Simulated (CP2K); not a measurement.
# C3H9BS (SMILES CSB(C)C): AM1

What is the vertical ionisation energy of C3H9BS at AM1? 

The results are computed with CP2K 2026.2.

2 further runs of the same task are left out: 1 that didn't finish, 1 set aside as unsound or not needed.

## 1. The structure to begin with

The species is C3H9BS (14 atoms), meant as a singlet with charge 0. As SMILES, `CSB(C)C`. The coordinates come from a GFN2-xTB relaxation.

Bond lengths: B1–C2 1.581 Å, B1–C6 1.582 Å, B1–S10 1.778 Å, S10–C11 1.827 Å, C2–H3 1.090 Å, C2–H4 1.088 Å, C2–H5 1.090 Å, C6–H7 1.088 Å, C6–H8 1.091 Å, C6–H9 1.091 Å, C11–H12 1.085 Å, C11–H13 1.084 Å, C11–H14 1.084 Å. Some angles: C2–B1–C6 121.1°, C2–B1–S10 117.3°, C6–B1–S10 121.7°, B1–S10–C11 104.8°, B1–C2–H3 110.9°, B1–C2–H4 113.5°, B1–C2–H5 110.9°, B1–C6–H7 112.4°, B1–C6–H8 111.6°, B1–C6–H9 111.9°.

## 2. Energy and gradient at AM1

gas.inp reads:

```
&GLOBAL
   PROJECT_NAME gas
   RUN_TYPE ENERGY_FORCE
   PRINT_LEVEL MEDIUM
&END
&FORCE_EVAL
   METHOD QS
   &DFT
      # Quickstep
      &QS
         METHOD AM1
         EPS_DEFAULT 1.0E-10
         &SE
            &COULOMB
               CUTOFF [angstrom] 50
               RC_RANGE [angstrom] 0
            &END
            &EXCHANGE
               CUTOFF [angstrom] 50
               RC_RANGE [angstrom] 0
            &END
         &END
      &END
      &POISSON
         PERIODIC NONE
         POISSON_SOLVER ANALYTIC
      &END
      # SCF settings
      &SCF
         SCF_GUESS ATOMIC
         EPS_SCF 1.0E-06
         MAX_SCF 150
         ADDED_MOS 8
         &DIAGONALIZATION
            ALGORITHM STANDARD
         &END
         &MIXING
            METHOD DIRECT_P_MIXING
            ALPHA 0.4
         &END
      &END
      # extra output
      &PRINT
         &MOMENTS
            PERIODIC F
            REFERENCE COM
            MAX_MOMENT 1
         &END
         &MO ON
            ENERGIES T
            OCCUPATION_NUMBERS T
            NDIGITS 6
            &EACH
               QS_SCF 0
            &END
            ADD_LAST NUMERIC
         &END
         &HIRSHFELD OFF
         &END
      &END
   &END
   &SUBSYS
      &CELL
         ABC 20.7 20.5 19.9
         PERIODIC NONE
      &END
      &COORD
         B      0.556580     0.084520     0.251840
         C      1.961680     0.363250     0.920430
         H      2.440140     1.232560     0.470110
         H      2.653410    -0.472030     0.839080
         H      1.849640     0.597730     1.978620
         C     -0.590540     1.173390     0.278610
         H     -0.281210     2.089370     0.777260
         H     -1.479500     0.808330     0.795160
         H     -0.915760     1.445640    -0.726460
         S      0.323070    -1.497930    -0.524660
         C     -1.386070    -1.453260    -1.169190
         H     -2.083240    -1.331680    -0.347200
         H     -1.559520    -2.401180    -1.665850
         H     -1.488670    -0.638730    -1.877750
      &END
      &TOPOLOGY
         &CENTER_COORDINATES
         &END
      &END
   &END
   &PRINT
      &FORCES ON
      &END
   &END
&END
```

The run is started by

```console
$ OMP_NUM_THREADS=1 cp2k.psmp -i gas.inp > gas.out 2>&1
```

Standard output:

```text
CP2K| version string:                                       CP2K version 2026.2
[...]
 GLOBAL| Method name                                                        CP2K
[...]
 GLOBAL| Run type                                                   ENERGY_FORCE
[...]
                             - Atoms:                                         14
[...]
                             - Spherical basis functions:                     29
[...]
 Number of electrons:                                                         30
[...]
     1 P_Mix/Diag. 0.40E+00    0.0     0.81338308       -20.2022062808 -2.02E+01
[...]
    16 DIIS/Diag.  0.76E-07    0.0     0.00000014       -28.4068985362 -5.09E-12
  *** SCF run converged in    16 steps ***
  Core-core repulsion energy [eV]:                           2106.88085274602827
  Core Hamiltonian energy [eV]:                             -1176.32833987304207
  Two-electron integral energy [eV]:                        -3407.08706623251328
  Electronic energy [eV]:                                   -2879.87187298929894
  Total energy [eV]:                                         -772.99102024327033
  Atomic reference energy [eV]:                               771.79424875208758
  Heat of formation [kcal/mol]:                               -27.59820840287452
[...]
 SE_DIPOLE| Moment [Debye]          1.32541131      -1.08150679       0.04445110
 SE_DIPOLE| Derivative [a.u.]       0.00000000       0.00000000       0.00000000
 ENERGY| Total FORCE_EVAL ( QS ) energy [hartree]            -28.406898536217895
 FORCES| Atomic forces [hartree/bohr]
 FORCES|   Atom     x               y               z               |f|
 FORCES|      1  2.60269599E-03  1.86742659E-02  9.22988909E-03   2.09926913E-02
 FORCES|      2 -3.35269222E-02 -6.13017494E-03 -1.58271521E-02   3.75783489E-02
 FORCES|      3  9.34467365E-04  1.39631681E-02 -1.36192317E-02   1.95275898E-02
 FORCES|      4  5.48921639E-03 -1.73344149E-02 -5.12057745E-03   1.88900437E-02
 FORCES|      5 -1.07608301E-02  1.35063596E-03  1.62229748E-02   1.95142152E-02
 FORCES|      6  2.56485170E-02 -2.42937338E-02 -4.52094848E-04   3.53303880E-02
 FORCES|      7  1.25229035E-02  1.11373708E-02  9.28549609E-03   1.91594514E-02
 FORCES|      8 -9.00308590E-03 -1.26698181E-02  9.87335880E-03   1.84136651E-02
 FORCES|      9  1.49866597E-03 -8.42952978E-04 -1.83455494E-02   1.84259532E-02
 FORCES|     10 -1.37783488E-02  1.51630120E-02  1.19306572E-03   2.05227492E-02
 FORCES|     11  3.23945205E-02  1.59583662E-03  1.34146316E-02   3.50984899E-02
 FORCES|     12 -1.16934706E-02  2.69621453E-03  1.40701833E-02   1.84926171E-02
 FORCES|     13 -5.59781565E-04 -1.77219261E-02 -8.21782238E-03   1.95425849E-02
[...]
```

Run time: 0.49 s. Hardware: 1 thread of Arm Neoverse N1, shared host; peak memory 0.14 GiB.

## 3. The doublet cation at the same level

qs.inp reads:

```
&force_eval
 method Quickstep
 &dft
  charge 1
  multiplicity 2
  spin_polarized T
  &qs
   method AM1
   eps_default 1.0E-10
   &se
    &coulomb
     cutoff [angstrom] 50
     rc_range [angstrom] 0
    &end
    &exchange
     cutoff [angstrom] 50
     rc_range [angstrom] 0
    &end
   &end
  &end
  &poisson
   periodic NONE
   poisson_solver ANALYTIC
  &end
  &scf
   scf_guess ATOMIC
   eps_scf 1.0E-06
   max_scf 150
   added_mos 4
   &diagonalization
    algorithm STANDARD
   &end
   &mixing
    method DIRECT_P_MIXING
    alpha 0.4
   &end
  &end
  &print
   &moments
    periodic F
    reference COM
    max_moment 1
   &end
   &mo ON
    energies T
    occupation_numbers T
    ndigits 6
    &each
     qs_scf 0
    &end
    add_last NUMERIC
   &end
   &hirshfeld OFF
   &end
  &end
 &end
 &subsys
  &cell
   abc 20.7 20.5 19.9
   periodic NONE
  &end
  &coord
   B      0.556580     0.084520     0.251840
   C      1.961680     0.363250     0.920430
   H      2.440140     1.232560     0.470110
   H      2.653410    -0.472030     0.839080
   H      1.849640     0.597730     1.978620
   C     -0.590540     1.173390     0.278610
   H     -0.281210     2.089370     0.777260
   H     -1.479500     0.808330     0.795160
   H     -0.915760     1.445640    -0.726460
   S      0.323070    -1.497930    -0.524660
   C     -1.386070    -1.453260    -1.169190
   H     -2.083240    -1.331680    -0.347200
   H     -1.559520    -2.401180    -1.665850
   H     -1.488670    -0.638730    -1.877750
  &end
  &topology
   &center_coordinates
   &end
  &end
 &end
 &print
  &forces ON
  &end
 &end
&end

&global
 project qs
 run_type ENERGY_FORCE
 print_level MEDIUM
&end
```

The run is started by

```console
$ OMP_NUM_THREADS=1 cp2k.psmp qs.inp > qs.out
```

Standard output:

```text
CP2K| version string:                                       CP2K version 2026.2
[...]
 GLOBAL| Method name                                                        CP2K
[...]
 GLOBAL| Run type                                                   ENERGY_FORCE
[...]
                             - Atoms:                                         14
[...]
                             - Spherical basis functions:                     29
[...]
 Number of electrons:                                                         15
[...]
     1 P_Mix/Diag. 0.40E+00    0.0     0.40017339       -19.8379705679 -1.98E+01
[...]
    23 DIIS/Diag.  0.21E-06    0.0     0.00000088       -28.0759646314 -2.36E-12
  *** SCF run converged in    23 steps ***
  Core-core repulsion energy [eV]:                           2106.88085274602827
  Core Hamiltonian energy [eV]:                             -1143.45772125855001
  Two-electron integral energy [eV]:                        -3454.81796443297435
  Electronic energy [eV]:                                   -2870.86670347503696
  Total energy [eV]:                                         -763.98585072900858
  Atomic reference energy [eV]:                               771.79424875208758
  Heat of formation [kcal/mol]:                               180.06595036831047
[...]
 SE_DIPOLE| Moment [Debye]          1.17154716       1.19094642       0.96395741
 SE_DIPOLE| Derivative [a.u.]       0.00000000       0.00000000       0.00000000
 ENERGY| Total FORCE_EVAL ( QS ) energy [hartree]            -28.075964631433223
 FORCES| Atomic forces [hartree/bohr]
 FORCES|   Atom     x               y               z               |f|
 FORCES|      1  1.21317270E-02  7.67762491E-02  3.80789550E-02   8.65550579E-02
 FORCES|      2 -4.18376187E-02 -1.82210928E-02 -2.41460991E-02   5.16277896E-02
 FORCES|      3  9.18672482E-04  1.67210923E-02 -1.41697668E-02   2.19367540E-02
 FORCES|      4  7.79085902E-03 -1.73229834E-02 -4.22521909E-03   1.94585640E-02
 FORCES|      5 -1.17851537E-02  3.04326853E-03  1.82112519E-02   2.19043609E-02
 FORCES|      6  3.08925875E-02 -3.56112774E-02 -3.50158595E-03   4.72734190E-02
 FORCES|      7  1.39931383E-02  1.18955671E-02  1.01889397E-02   2.10030219E-02
 FORCES|      8 -1.06652015E-02 -1.23170000E-02  1.08498571E-02   1.95748412E-02
 FORCES|      9  5.91731671E-04  4.26655331E-04 -1.94784002E-02   1.94920563E-02
 FORCES|     10 -3.35551822E-02 -2.29340283E-02 -2.29190968E-02   4.66605283E-02
 FORCES|     11  5.27384523E-02 -4.04434193E-03  1.85474043E-02   5.60509345E-02
 FORCES|     12 -1.48227716E-02  4.00466246E-03  1.74057134E-02   2.32101430E-02
 FORCES|     13 -3.68316045E-03 -2.07424063E-02 -1.07384206E-02   2.36458616E-02
[...]
```

Run time: 0.52 s. Hardware: 1 thread of Arm Neoverse N1, shared host; peak memory 0.14 GiB.

## 4. Results

At AM1:

```
                                                 quantity           value
                             singlet C3H9BS: total energy    -28.40690 Eh
                            singlet C3H9BS: dipole moment          1.71 D
                              singlet C3H9BS: HOMO energy        -9.44 eV
                              singlet C3H9BS: LUMO energy         0.72 eV
                            singlet C3H9BS: HOMO–LUMO gap        10.15 eV
singlet C3H9BS: heat of formation at this unrelaxed shape  -27.6 kcal/mol
                 singlet C3H9BS: largest force on an atom      1.932 eV/Å
                             doublet cation: total energy    -28.07596 Eh
       doublet cation: HOMO energy (highest over α and β)       -15.79 eV
        doublet cation: LUMO energy (lowest over α and β)        -8.60 eV
doublet cation: heat of formation at this unrelaxed shape  180.1 kcal/mol
                 doublet cation: largest force on an atom      4.451 eV/Å
       vertical ionisation energy (to the doublet cation)        9.005 eV
```

Removing an electron at fixed nuclei costs 9.01 eV (208 kcal/mol). The largest force (singlet C3H9BS) is 1.93 eV/Å: the shape isn't a stationary point for this species at this level.
